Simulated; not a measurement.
**NaGeN: one candidate of a structure search**

The task: take a trial cell of NaGeN to zero force and stress.

Method: DFT PBE, scalar-relativistic, plane waves, PAW.

## 1. The system as given

Symmetry: Immm, No. 71, orthorhombic system. Conventional cell: a = 4.052 Å, b = 4.723 Å, c = 5.601 Å, α = 90.00°, β = 90.00°, γ = 90.00°. Na (site symmetry mmm) is surrounded by 2 N at 2.03 Å. Around Ge (site symmetry mmm) lie 2 Na at 2.36 Å. N (site symmetry mmm) is surrounded by 2 Na at 2.03 Å.

Structure file:

```xyz
3
Lattice="-2.0262 2.3615 2.8006 2.0262 -2.3615 2.8006 2.0262 2.3615 -2.8006" Properties=species:S:1:pos:R:3 pbc="T T T"
Na    0.0000    0.0000    2.8006
Ge    2.0262    0.0000    0.0000
N     0.0000    2.3615    0.0000
```

Recipe of the guess: random cell by space group and Wyckoff sites (Immm, No. 71). Lengths come from tabulated atomic sizes and are only a guess.

## 2. Probe: one point on a coarse mesh

The input, input.yaml:

```yaml
crystal:
  lattice:
    - [-2.02619676, 2.36146999, 2.80064304]
    - [2.02619676, -2.36146999, 2.80064304]
    - [2.02619676, 2.36146999, -2.80064304]
  atoms:
    - { symbol: Na, position: [0.5, 0.5, 0.0] }
    - { symbol: Ge, position: [0.0, 0.5, 0.5] }
    - { symbol: "N", position: [0.5, 0.0, 0.5] }
basis:
  ecutwfc: 420
kpoints:
  mp_grid: { grid: [6, 6, 6] }
hamiltonian:
  xc: pbe
scf:
  occupations: { method: gaussian, width: 0.1 }
  lower_state_search: "off"
output:
  forces: true
  stress: true
  eigenvalues: true
```

Started as:

```bash
$ dft run input.yaml --threads 1 --pin off --max-ram 2560MiB --backend cpu --events-out ev --progress --plain --runs-dir out
```

Log, cut to the lines that bear on the results:

```text
Warning: RAYON_NUM_THREADS=1 ignored (pool sized by the plan → 1); use --threads N
[...]
Pseudopotentials: kind: paw
Pseudopotential: Na, paw, valence charge 9, recommended cutoff 420 eV (normal), Na.paw
Pseudopotential: Ge, paw, valence charge 14, recommended cutoff 420 eV (normal), Ge.paw
Pseudopotential: N, paw, valence charge 5, recommended cutoff 420 eV (normal), N.paw
Functional definition: PBE
[...]
Crystal: 3 atoms, lattice volume = 53.602 Å³
Basis set: ecut = 420 eV, 1033 PW (Γ), exchange–correlation on 60×60×60 points (8 copies of the dense FFT grid, shifted against one another)
Bands: 18, of which v1, the nominal top of the filled ones, is band 14 counted from 1 (13 counted from 0)
Symmetry: 8 space group operations
[...]
Free energy (F): -6160.200784 eV
[...]
E sigma→0 (E₀):  -6160.199505 eV
Entropy (-TS):   -0.002558 eV (-0.853 meV/atom)
Fermi energy:    5.258492 eV
[...]
--- Forces (eV/Å), atoms counted from 1 ---
  atom   1  Na     0.00000000     0.00000000     0.00000000
  atom   2  Ge     0.00000000     0.00000000    -0.00000000
  atom   3  N      0.00000000     0.00000000     0.00000000
[...]
--- Stress (GPa, compression-positive) ---
       14.138682       0.000000       0.000000
        0.000000      20.019812       0.000000
        0.000000       0.000000     -16.905309
  P = ⅓ Tr σ = 5.7511 GPa (57.511 kbar)
--- Band table (eV; the first three rows and the last of 46) ---
  k-point 0: bands = ["-45.4041", "-20.0285", "-19.9922", "-19.9636", "-19.9110", "-19.8983", "-17.6245", "-17.3115", "-17.2519", "-7.1813", "-2.1094", "4.0510", "4.5296", "5.0675", "7.7576", "8.0671", "9.4478", "11.6334"]
[...]
```

It took 5.7 s on 1 thread of Intel Xeon at 2.50GHz (Skylake/Cascade Lake), shared host; peak memory 0.36 GiB.

Read-out: pressure 5.8 GPa, largest force 0.00 eV/Å, gap on this mesh none (metal). A cheap, loose relaxation comes first.

(Continued in part 2 of 3.)
